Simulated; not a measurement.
# Hg2H3Br: from a guess to a relaxed structure

Where does this trial cell of Hg2H3Br go when cell and atoms are let free?

Computed with an electronic-structure code (DFT PBE, scalar-relativistic, plane waves, PAW, unless a step's input says otherwise).

### Step 1. The structure to begin with

It takes space group P6/mmm (No. 191, hexagonal). The conventional cell has a = 5.847 Å, b = 5.847 Å, c = 3.469 Å, α = 90.00°, β = 90.00°, γ = 120.00°. Hg (site symmetry -6m2) has 6 H at 2.42 Å and 3 Hg at 3.38 Å and 3 Br at 3.38 Å as nearest neighbours. H (site symmetry mmm) is surrounded by 4 Hg at 2.42 Å. Br (site symmetry 6/mmm) has 6 Hg at 3.38 Å and 12 H at 3.40 Å and 2 Br at 3.47 Å as nearest neighbours.

As a file:

```
Hg H Br
1.0
     5.84661    0.00000    0.00000
    -2.92330    5.06331    0.00000
     0.00000    0.00000    3.46872
Hg H Br
2 3 1
Direct
  0.33333 0.66667 0.00000
  0.66667 0.33333 0.00000
  0.50000 0.00000 0.50000
  0.50000 0.50000 0.50000
  0.00000 0.50000 0.50000
  0.00000 0.00000 0.00000
```

Recipe of the guess: species swapped into a database cell of DyCo3B2 (P6/mmm, No. 191), with Br on the Dy sites, H on the Co sites and Hg on the B sites. Its size is a rough estimate.

### Step 2. Probe: one point on a coarse mesh

Contents of input.yaml:

```yaml
crystal:
  lattice:
    - [5.84660661, 0.0, 0.0]
    - [-2.92330331, 5.06330985, 0.0]
    - [0.0, 0.0, 3.46871731]
  atoms:
    - { symbol: Hg, position: [0.33333333, 0.66666667, 0.0] }
    - { symbol: Hg, position: [0.66666667, 0.33333333, 0.0] }
    - { symbol: H, position: [0.5, 0.0, 0.5] }
    - { symbol: H, position: [0.5, 0.5, 0.5] }
    - { symbol: H, position: [0.0, 0.5, 0.5] }
    - { symbol: Br, position: [0.0, 0.0, 0.0] }
basis:
  ecutwfc: 420
kpoints:
  mp_grid: { grid: [3, 3, 6] }
hamiltonian:
  xc: pbe
scf:
  occupations: { method: gaussian, width: 0.1 }
  lower_state_search: "off"
output:
  forces: true
  stress: true
  eigenvalues: true
```

Launch:

```bash
$ dft run input.yaml --threads 1 --pin off --max-ram 2048MiB --backend cpu --events-out ev --progress --plain --runs-dir out
```

Standard output (excerpt; [...] marks lines left out):

```text
[...]
SCF converged after 8 iterations
Free energy (F): -30453.571937 eV
[...]
E sigma→0 (E₀):  -30453.561878 eV
Entropy (-TS):   -0.020117 eV (-3.353 meV/atom)
Fermi energy:    6.772420 eV
[...]
--- Forces (eV/Å), atoms counted from 1 ---
  atom   1  Hg    -0.00000000     0.00000000    -0.00000000
  atom   2  Hg    -0.00000000    -0.00000000     0.00000000
  atom   3  H      0.00000000     0.00000000     0.00000000
  atom   4  H      0.00000000     0.00000000    -0.00000000
  atom   5  H      0.00000000     0.00000000     0.00000000
  atom   6  Br     0.00000000    -0.00000000     0.00000000
[...]
--- Stress (GPa, compression-positive) ---
       -4.105452       0.000000       0.000000
        0.000000      -4.105452      -0.000000
        0.000000      -0.000000     -10.588805
  P = ⅓ Tr σ = -6.2666 GPa (-62.666 kbar)
--- Band table (eV; the first three rows and the last of 12) ---
[...]
```

Run time: 1.2 s. Hardware: 1 thread of Intel Xeon 6975P-C (Granite Rapids), shared host; peak memory 0.43 GiB.

From the probe: pressure -6.3 GPa, largest force 0.00 eV/Å, gap on this mesh none (metal). A guess like this is first relaxed loosely on the coarse mesh.

### Step 3. Coarse relaxation

input.yaml: that of step 2 with these lines changed.

```diff
@@ -25 +25,6 @@
   eigenvalues: true
+relax:
+  adjacent_minimum: "off"
+  f_tol: 0.04
+  max_steps: 70
+  cell: { stress_tol: 0.4 }
```

Launch:

```bash
$ dft run input.yaml --threads 1 --pin off --max-ram 2048MiB --backend cpu --events-out ev --progress --plain --runs-dir out
```

Standard output:

```text
Warning: RAYON_NUM_THREADS=1 ignored (pool sized by the plan → 1); use --threads N
Engine: dft, x86_64-unknown-linux-gnu
Pseudopotentials: kind: paw
Pseudopotential: Hg, paw, valence charge 20, recommended cutoff 420 eV (normal), Hg.paw
Pseudopotential: H, paw, valence charge 1, recommended cutoff 420 eV (normal), H.paw
Pseudopotential: Br, paw, valence charge 7, recommended cutoff 420 eV (normal), Br.paw
Functional definition: PBE
  parameter kappa = 0.804
  parameter beta = 0.06672455060314922
  exchange = pbe_x(kappa = kappa, mu = beta*pi^2/3)
  correlation = pbe_c(beta = beta)
Crystal: 6 atoms, lattice volume = 102.685 Å³
Basis set: ecut = 420 eV, 2027 PW (Γ), exchange–correlation on 80×80×48 points (8 copies of the dense FFT grid, shifted against one another)
Bands: 31, of which v1, the nominal top of the filled ones, is band 25 counted from 1 (24 counted from 0)
Symmetry: 24 space group operations
Space group: P6/mmm (ITA 191), of the structure as read, at distance tolerance 4.7e-5 Å
k-points: 12 of 54
Non-local potential: Hg, projectors of the file, l = 0: 3, l = 1: 2, l = 2: 2, l = 3: 1
Non-local potential: H, projectors of the file, l = 0: 2, l = 1: 1
Non-local potential: Br, projectors of the file, l = 0: 2, l = 1: 2, l = 2: 2
PAW form: soft (Blöchl's): semilocal exchange-correlation on the pseudo side does not see the compensation charge
PAW one-centre angular grid: Hg, 590 points (default); XC on 64 Gauss nodes
PAW one-centre angular grid: H, 110 points (default); XC on 64 Gauss nodes
PAW one-centre angular grid: Br, 110 points (default); XC on 64 Gauss nodes
Initial density: superposition of atomic densities (neutral atoms: chi_scale 0, normalization atom), corrected by the library's trained network
Initial wavefunctions: pseudopotential atomic-orbital guess
Functional: x = pbe(κ = 0.804, μ = 0.2195149727645171), c = pbe(β = 0.06672455060314922)
SCF iter   1: F=—  HF=-30453.597127 eV  |F-HF|=—  |Δ(HF+E_count)|=         —  Δρ=9.78e-3  dr2=1.69e-1  ethr=1.77e-3  ⟨swp⟩=5.9  Hψ=1496  notcnv=0  defer=1
preconditioner: auto → Resta (q_TF=auto, 2.420 Å⁻¹)  ε∞=5.7  [insulator: Δε(μ)=0.153 eV  Ē_g=9.902 eV  σ=0.100 eV  W_gap=0.61  n_scr=26 (ndim 8)  ℏωp=21.4 eV  f_vac=0.002  D(μ)=2.81/eV (n_scr^D=26)  ε∞_Penn≈5.7]
SCF iter   2: F=—  HF=-30453.573267 eV  |F-HF|=—  |Δ(HF+E_count)|=   2.39e-2  Δρ=2.31e-3  dr2=9.07e-3  ethr=3.37e-4  ⟨swp⟩=1.0  Hψ=468  notcnv=0  defer=3
SCF iter   3: F=—  HF=-30453.572028 eV  |F-HF|=—  |Δ(HF+E_count)|=   1.24e-3  Δρ=1.23e-3  dr2=2.01e-3  ethr=1.81e-5  ⟨swp⟩=2.0  Hψ=555  notcnv=0  defer=3
SCF iter   4: F=—  HF=-30453.572025 eV  |F-HF|=—  |Δ(HF+E_count)|=   3.01e-6  Δρ=6.94e-4  dr2=8.39e-4  ethr=4.02e-6  ⟨swp⟩=2.0  Hψ=501  notcnv=0  defer=3
SCF iter   5: F=—  HF=-30453.571945 eV  |F-HF|=—  |Δ(HF+E_count)|=   7.95e-5  Δρ=4.40e-4  dr2=3.30e-4  ethr=1.68e-6  ⟨swp⟩=1.0  Hψ=362  notcnv=0  defer=3
SCF iter   6: F=—  HF=-30453.571907 eV  |F-HF|=—  |Δ(HF+E_count)|=   3.82e-5  Δρ=2.17e-5  dr2=9.10e-7  ethr=6.60e-7  ⟨swp⟩=1.4  Hψ=428  notcnv=0  defer=3
SCF iter   7: F=—  HF=-30453.571937 eV  |F-HF|=—  |Δ(HF+E_count)|=   2.95e-5  Δρ=1.53e-5  dr2=2.72e-7  ethr=2.00e-10  ⟨swp⟩=9.8  Hψ=1810  notcnv=0
SCF iter   8: F=-30453.571937 eV  HF=-30453.571937 eV  |F-HF|=8.73e-10  |Δ(HF+E_count)|=   3.33e-9  Δρ=2.23e-6  dr2=5.57e-9  ethr=2.00e-10  ⟨swp⟩=4.4  Hψ=1236  notcnv=0
SCF 1 converged in 8 iterations: F = -30453.571937 eV  dr2 = 5.57e-9
relax step   1: F+E_penalty+E_count = -30453.57193656 eV  Δ(F+E_penalty+E_count) = +0.000e0 eV  max|allowed force component| = 2.621e-17 eV/Å  Δτ_max = 0.0000 Å  P = -6.267 GPa  Ω = 102.685 Å³  (8 SCF iters, dr2 threshold 1.00e-7 eV, accepted)
Crystal: 6 atoms, lattice volume = 94.536 Å³
Basis set: ecut = 420 eV, 1847 PW (Γ), exchange–correlation on 80×80×48 points (8 copies of the dense FFT grid, shifted against one another)
Initial density: handed on by an earlier stage of this run
Initial wavefunctions: those handed on with the density
iter 1 solved again at ethr=2.41e-4 eV; its pass at ethr=3.10e-3 eV (dr2=1.21e-1 eV) is discarded
SCF iter   1: F=—  HF=-30453.949853 eV  |F-HF|=—  |Δ(HF+E_count)|=         —  Δρ=8.35e-3  dr2=1.21e-1  ethr=2.41e-4  ⟨swp⟩=1.8  Hψ=1912  notcnv=0
preconditioner: auto → Resta (q_TF=auto, 2.454 Å⁻¹)  ε∞=5.8  [insulator: Δε(μ)=0.391 eV  Ē_g=10.193 eV  σ=0.100 eV  W_gap=0.64  n_scr=26 (ndim 8)  ℏωp=22.3 eV  f_vac=0.000  D(μ)=3.57/eV (n_scr^D=32)  ε∞_Penn≈5.8]
SCF iter   2: F=—  HF=-30453.936915 eV  |F-HF|=—  |Δ(HF+E_count)|=   1.29e-2  Δρ=3.46e-3  dr2=2.18e-2  ethr=2.41e-4  ⟨swp⟩=1.4  Hψ=377  notcnv=0
preconditioner: auto → Kerker (q_TF=auto, 2.454 Å⁻¹)  [metal: Δε(μ)=0.044 eV  Ē_g=10.210 eV  σ=0.100 eV  W_gap=0.24  n_scr=26 (ndim 8)  ℏωp=22.3 eV  f_vac=0.000  D(μ)=3.22/eV (n_scr^D=26)]
SCF iter   3: F=—  HF=-30453.933222 eV  |F-HF|=—  |Δ(HF+E_count)|=   3.69e-3  Δρ=1.65e-3  dr2=4.29e-3  ethr=4.35e-5  ⟨swp⟩=1.7  Hψ=402  notcnv=0
SCF iter   4: F=—  HF=-30453.932094 eV  |F-HF|=—  |Δ(HF+E_count)|=   1.13e-3  Δρ=2.25e-4  dr2=3.81e-5  ethr=8.58e-6  ⟨swp⟩=2.0  Hψ=479  notcnv=0
SCF iter   5: F=—  HF=-30453.932105 eV  |F-HF|=—  |Δ(HF+E_count)|=   1.03e-5  Δρ=9.67e-5  dr2=1.59e-5  ethr=7.62e-8  ⟨swp⟩=2.1  Hψ=601  notcnv=0
SCF iter   6: F=—  HF=-30453.932105 eV  |F-HF|=—  |Δ(HF+E_count)|=   2.91e-7  Δρ=2.78e-5  dr2=2.30e-6  ethr=3.17e-8  ⟨swp⟩=2.2  Hψ=475  notcnv=0
SCF iter   7: F=-30453.932105 eV  HF=-30453.932105 eV  |F-HF|=1.51e-8  |Δ(HF+E_count)|=   2.61e-7  Δρ=7.86e-6  dr2=5.73e-8  ethr=1.20e-9  ⟨swp⟩=7.0  Hψ=1744  notcnv=0
SCF 2 converged in 7 iterations: F = -30453.932105 eV  dr2 = 5.73e-8
relax step   2: F+E_penalty+E_count = -30453.93210458 eV  Δ(F+E_penalty+E_count) = -3.602e-1 eV  max|allowed force component| = 3.701e-17 eV/Å  Δτ_max = 0.0000 Å  P = -3.951 GPa  Ω = 94.536 Å³  energy of the carried Pulay correction = +3.787e-3 eV  (7 SCF iters, dr2 threshold 6.00e-7 eV, accepted)
Crystal: 6 atoms, lattice volume = 88.756 Å³
Basis set: ecut = 420 eV, 1739 PW (Γ), exchange–correlation on 80×80×48 points (8 copies of the dense FFT grid, shifted against one another)
iter 1 solved again at ethr=1.98e-4 eV; its pass at ethr=3.10e-3 eV (dr2=9.92e-2 eV) is discarded
SCF iter   1: F=—  HF=-30454.147721 eV  |F-HF|=—  |Δ(HF+E_count)|=         —  Δρ=7.64e-3  dr2=9.91e-2  ethr=1.98e-4  ⟨swp⟩=1.8  Hψ=1961  notcnv=0
preconditioner: auto → Resta (q_TF=auto, 2.479 Å⁻¹)  ε∞=5.8  [insulator: Δε(μ)=0.254 eV  Ē_g=10.534 eV  σ=0.100 eV  W_gap=0.71  n_scr=26 (ndim 8)  ℏωp=23.0 eV  f_vac=0.000  D(μ)=3.59/eV (n_scr^D=32)  ε∞_Penn≈5.8]
SCF iter   2: F=—  HF=-30454.131851 eV  |F-HF|=—  |Δ(HF+E_count)|=   1.59e-2  Δρ=4.54e-3  dr2=3.73e-2  ethr=1.98e-4  ⟨swp⟩=1.3  Hψ=387  notcnv=0
SCF iter   3: F=—  HF=-30454.126434 eV  |F-HF|=—  |Δ(HF+E_count)|=   5.42e-3  Δρ=4.17e-3  dr2=2.50e-2  ethr=7.46e-5  ⟨swp⟩=2.0  Hψ=576  notcnv=0
SCF iter   4: F=—  HF=-30454.124023 eV  |F-HF|=—  |Δ(HF+E_count)|=   2.41e-3  Δρ=6.70e-4  dr2=5.31e-4  ethr=5.00e-5  ⟨swp⟩=1.0  Hψ=460  notcnv=0
SCF iter   5: F=—  HF=-30454.124025 eV  |F-HF|=—  |Δ(HF+E_count)|=   1.42e-6  Δρ=3.35e-4  dr2=1.72e-4  ethr=1.06e-6  ⟨swp⟩=2.1  Hψ=562  notcnv=0
SCF iter   6: F=—  HF=-30454.124029 eV  |F-HF|=—  |Δ(HF+E_count)|=   4.72e-6  Δρ=3.57e-4  dr2=2.10e-4  ethr=3.44e-7  ⟨swp⟩=1.0  Hψ=363  notcnv=0
SCF iter   7: F=—  HF=-30454.124017 eV  |F-HF|=—  |Δ(HF+E_count)|=   1.26e-5  Δρ=2.81e-4  dr2=1.32e-4  ethr=3.44e-7  ⟨swp⟩=1.0  Hψ=363  notcnv=0
SCF iter   8: F=—  HF=-30454.124002 eV  |F-HF|=—  |Δ(HF+E_count)|=   1.50e-5  Δρ=1.01e-4  dr2=1.80e-5  ethr=2.64e-7  ⟨swp⟩=1.0  Hψ=363  notcnv=0
SCF iter   9: F=—  HF=-30454.124000 eV  |F-HF|=—  |Δ(HF+E_count)|=   2.04e-6  Δρ=1.94e-5  dr2=8.75e-7  ethr=3.60e-8  ⟨swp⟩=1.8  Hψ=421  notcnv=0
SCF iter  10: F=-30454.124000 eV  HF=-30454.124000 eV  |F-HF|=1.28e-9  |Δ(HF+E_count)|=   8.59e-8  Δρ=3.98e-6  dr2=8.07e-9  ethr=1.20e-9  ⟨swp⟩=7.6  Hψ=1369  notcnv=0
SCF 3 converged in 10 iterations: F = -30454.124000 eV  dr2 = 8.07e-9
relax step   3: F+E_penalty+E_count = -30454.12399955 eV  Δ(F+E_penalty+E_count) = -1.919e-1 eV  max|allowed force component| = 6.476e-17 eV/Å  Δτ_max = 0.0000 Å  P = -0.897 GPa  Ω = 88.756 Å³  energy of the carried Pulay correction = +6.657e-3 eV  (10 SCF iters, dr2 threshold 6.00e-7 eV, accepted)
[... 11 lines left out ...]
relax step   4: F+E_penalty+E_count = -30454.28639348 eV  Δ(F+E_penalty+E_count) = -1.624e-1 eV  max|allowed force component| = 4.626e-17 eV/Å  Δτ_max = 0.0000 Å  P = +0.740 GPa  Ω = 86.443 Å³  energy of the carried Pulay correction = +7.824e-3 eV  (6 SCF iters, dr2 threshold 6.00e-7 eV, accepted)
[... 12 lines left out ...]
relax step   5: F+E_penalty+E_count = -30454.22052736 eV  Δ(F+E_penalty+E_count) = +6.587e-2 eV  max|allowed force component| = 1.619e-17 eV/Å  Δτ_max = 0.0000 Å  P = +2.865 GPa  Ω = 86.512 Å³  energy of the carried Pulay correction = +7.735e-3 eV  (6 SCF iters, dr2 threshold 6.00e-7 eV, rejected (line search))
[... 12 lines left out ...]
relax step   6: F+E_penalty+E_count = -30454.31237280 eV  Δ(F+E_penalty+E_count) = -2.598e-2 eV  max|allowed force component| = 1.619e-17 eV/Å  Δτ_max = 0.0000 Å  P = +0.047 GPa  Ω = 88.469 Å³  energy of the carried Pulay correction = +6.737e-3 eV  (7 SCF iters, accepted)
[... 8 lines left out ...]
relax step   7: F+E_penalty+E_count = -30454.31288102 eV  Δ(F+E_penalty+E_count) = -5.082e-4 eV  max|allowed force component| = 1.619e-17 eV/Å  Δτ_max = 0.0000 Å  P = +0.009 GPa  Ω = 88.380 Å³  energy of the carried Pulay correction = +6.786e-3 eV  (4 SCF iters, dr2 threshold 4.73e-7 eV, accepted)
Basis set: ecut = 420 eV, 1689 PW (Γ), exchange–correlation on 80×80×40 points (8 copies of the dense FFT grid, shifted against one another)
Initial wavefunctions: pseudopotential atomic-orbital guess (no wavefunctions were taken with the density)
iter 1 solved again at ethr=5.12e-8 eV; its pass at ethr=3.10e-3 eV (dr2=2.56e-5 eV) is discarded
SCF iter   1: F=—  HF=-30454.308846 eV  |F-HF|=—  |Δ(HF+E_count)|=         —  Δρ=3.43e-4  dr2=1.02e-5  ethr=5.12e-8  ⟨swp⟩=4.7  Hψ=2659  notcnv=0
preconditioner: auto → Resta (q_TF=auto, 2.481 Å⁻¹)  ε∞=5.6  [insulator: Δε(μ)=0.557 eV  Ē_g=10.721 eV  σ=0.100 eV  W_gap=0.92  n_scr=32 (ndim 8)  ℏωp=23.0 eV  f_vac=0.000  D(μ)=0.99/eV (n_scr^D=6)  ε∞_Penn≈5.6]
SCF iter   2: F=—  HF=-30454.309108 eV  |F-HF|=—  |Δ(HF+E_count)|=   2.62e-4  Δρ=1.76e-4  dr2=2.54e-6  ethr=2.04e-8  ⟨swp⟩=2.8  Hψ=635  notcnv=0
SCF iter   3: F=—  HF=-30454.309189 eV  |F-HF|=—  |Δ(HF+E_count)|=   8.08e-5  Δρ=1.70e-5  dr2=3.74e-8  ethr=5.08e-9  ⟨swp⟩=2.0  Hψ=556  notcnv=0
SCF iter   4: F=-30454.309189 eV  HF=-30454.309189 eV  |F-HF|=3.13e-9  |Δ(HF+E_count)|=   4.99e-7  Δρ=2.02e-6  dr2=1.36e-9  ethr=7.68e-12  ⟨swp⟩=6.8  Hψ=1707  notcnv=0
SCF 8 converged in 4 iterations: F = -30454.309189 eV  dr2 = 1.36e-9
relax step   8: F+E_penalty+E_count = -30454.30918907 eV  Δ(F+E_penalty+E_count) = +3.692e-3 eV  max|allowed force component| = 1.388e-17 eV/Å  Δτ_max = 0.0000 Å  P = -0.011 GPa  Ω = 88.380 Å³  stress off target by 4.75e-2 GPa  SCF on the basis re-selected at this cell (its energy is not comparable with the rows above)  (4 SCF iters)
basis re-selected at this cell: Δ(F+E_penalty+E_count) = +3.692e-3 eV, ΔP = -0.019 GPa vs the last step (what re-selecting the basis moved, of the pressure what is left beyond the Pulay correction that the steps carried, after the strain that the cell walked since its last selection, with what the two solves' SCF thresholds leave and, on support functions, any second-order correction that the steps lacked; it is no measure of the basis error at this ecutwfc). The dense FFT grid was sized anew with the basis: this SCF ran on 40×40×20 points, the steps before it on 40×40×24, so part of this shift can come from that change (see relax.cell in the input reference). This SCF's stress stands 4.75e-2 GPa from its target on what of the cell is left free (relax.cell.stress_tol is 4.00e-1 GPa) and its largest allowed force component is 1.39e-17 eV/Å (relax.f_tol is 4.00e-2 eV/Å): within both
SCF converged after 4 iterations
Free energy (F): -30454.309189 eV
Harris-Foulkes:  -30454.309189 eV  (|F-HF|=3.13e-9)
Internal energy: -30454.304232 eV  (E = F + TS)
E sigma→0 (E₀):  -30454.306710 eV
Entropy (-TS):   -0.004957 eV (-0.826 meV/atom)
Fermi energy:    9.333888 eV
--- Per-component energies (eV) ---
  E_band       = -967.560575
  E_kinetic    = 1373.007760
  E_local      = -6759.158936  (includes V_loc(G=0)·N_el)
  E_nonlocal   = 219.997433
  E_hartree    = 2875.228527
  E_xc         = -728.337266
  E_vxc        = -658.113928  (∫ρ·V_xc dr)
  E_paw        = -22136.067805  (= ΣΔE_a)
  E_vpaw       = -893.747307  (= ΣTr[D̂ρ^β])
  E_aug_tail   = -0.001132  (compensation charges beyond the density's cutoff)
  E_ewald      = -5298.972815
  E_smearing   = -0.004957  (= −TS)
  E_closure    = -0.000000  (closes the sum)
  Σ components = -30454.309189   (vs F -30454.309189, Δ=0.00e0)
--- Forces (eV/Å), atoms counted from 1 ---
  atom   1  Hg     0.00000000    -0.00000000     0.00000000
  atom   2  Hg    -0.00000000     0.00000000    -0.00000000
  atom   3  H      0.00000000    -0.00000000     0.00000000
  atom   4  H     -0.00000000     0.00000000     0.00000000
  atom   5  H      0.00000000     0.00000000     0.00000000
  atom   6  Br    -0.00000000     0.00000000     0.00000000
  max |Σ_I F_I| component: 2.31e-18 eV/Å
--- Stress (GPa, compression-positive) ---
        0.007543       0.000000       0.000000
        0.000000       0.007543      -0.000000
        0.000000      -0.000000      -0.047515
  P = ⅓ Tr σ = -0.0108 GPa (-0.108 kbar)
--- Band table (eV; the first three rows and the last of 12) ---
  k-point 0: bands = ["-105.7388", "-105.7386", "-54.2356", "-54.2349", "-54.1608", "-54.1608", "-54.1550", "-54.1550", "-5.6682", "-0.0988", "0.9150", "1.7351", "1.7515", "1.7515", "2.3056", "2.3056", "2.7874", "2.7874", "2.9611", "2.9611", "5.7927", "5.7927", "6.3027", "6.3027", "6.3122", "10.6562", "14.8216", "14.8216", "15.7006", "17.7861", "17.7861"]
  k-point 1: bands = ["-105.7383", "-105.7381", "-54.2530", "-54.2521", "-54.1594", "-54.1594", "-54.1536", "-54.1536", "-5.3877", "0.5919", "1.5271", "1.6445", "1.6445", "1.9484", "2.3599", "2.3599", "2.4552", "2.4552", "2.6850", "2.6850", "6.5916", "6.5916", "6.6173", "6.6188", "6.6188", "8.6797", "13.6693", "15.3691", "15.3691", "16.8410", "16.8410"]
  k-point 2: bands = ["-105.7372", "-105.7370", "-54.2876", "-54.2865", "-54.1565", "-54.1565", "-54.1509", "-54.1509", "-4.7236", "1.1705", "1.1705", "2.1359", "2.1359", "2.3724", "2.3724", "2.3882", "2.4521", "2.5317", "2.5317", "2.8428", "6.0013", "7.2670", "7.2670", "7.8805", "8.2838", "8.2838", "10.0559", "14.4339", "14.4339", "15.7736", "15.8907"]
  k-point 11: bands = ["-105.7366", "-105.7366", "-54.3042", "-54.3042", "-54.1555", "-54.1523", "-54.1523", "-54.1491", "-4.2922", "0.8322", "1.2700", "1.2700", "1.9816", "2.2414", "2.4009", "2.4009", "2.9234", "3.1439", "3.1439", "4.7853", "6.1330", "6.1330", "6.8088", "6.8088", "9.5661", "9.7432", "9.7432", "12.4066", "15.4877", "15.4877", "16.7008"]
--- Relaxed structure (7 steps of the walk, 6 accepted, 1 SCFs on fresh bases) ---
  F+E_penalty+E_count = -30454.30918907 eV   max|allowed force component| = 1.388e-17 eV/Å   (the final SCF, on the basis selected at the relaxed cell)
  cell:  # Å, volume = 88.3803 Å³
    - [5.912897190059253, 2.919482092464866e-9, -7.614550669972881e-34]
    - [-2.9564485975579724, 5.1207191750971965, -1.0531897750655728e-36]
    - [-2.139923379984127e-34, -2.3776926444268072e-34, 2.9189340535282255]
  atoms:
    - { symbol: Hg, position: [0.33333333333333315, 0.6666666666666665, -1.314570427569112e-35] }
    - { symbol: Hg, position: [0.6666666666666666, 0.3333333333333332, 3.3123319022800013e-35] }
    - { symbol: H, position: [0.49999999999999994, 5.169878830778062e-26, 0.5] }
    - { symbol: H, position: [0.4999999999999999, 0.49999999999999983, 0.5] }
    - { symbol: H, position: [-5.551115123125783e-17, 0.49999999999999994, 0.5] }
    - { symbol: Br, position: [-9.090523713628879e-35, 4.1735015221535334e-35, 1.6592987495925054e-34] }
```

It took 9.6 s on 1 thread of Intel Xeon 6975P-C (Granite Rapids), shared host; peak memory 0.45 GiB.

Step by step:

```
step  energy from step 1 (eV/cell)  largest force component (eV/Å)  pressure (GPa)  volume (Å³)
   1                        0.0000                          0.0000           -6.27       102.69
   2                       -0.3602                          0.0000           -3.95        94.54
   3                       -0.5521                          0.0000           -0.90        88.76
   4                       -0.7145                          0.0000            0.74        86.44
   5                       -0.6486                          0.0000            2.87        86.51
   6                       -0.7404                          0.0000            0.05        88.47
   7                       -0.7409                          0.0000            0.01        88.38
   8                       -0.7373                          0.0000           -0.01        88.38
```

Step 1 is the start. Step 8 repeats the geometry before it on a plane-wave basis chosen anew for that cell, so its energy need not be comparable with the rows above. Step 5 was tried and not accepted.

|  | before | after | change |
| --- | --- | --- | --- |
| a (Å) | 5.847 | 5.913 | +1.1 % |
| b (Å) | 5.847 | 5.913 | +1.1 % |
| c (Å) | 3.469 | 2.919 | -15.8 % |
| volume (Å³/atom) | 17.11 | 14.73 | -13.9 % |
| shortest distance (Å) | 2.420 | 2.246 | -7.2 % |
| space group (0.01 Å) | P6/mmm | P6/mmm | same |

The run keeps the 24 symmetry operations of the start, so it could not have lowered the symmetry.

(Continued in part 2 of 2.)
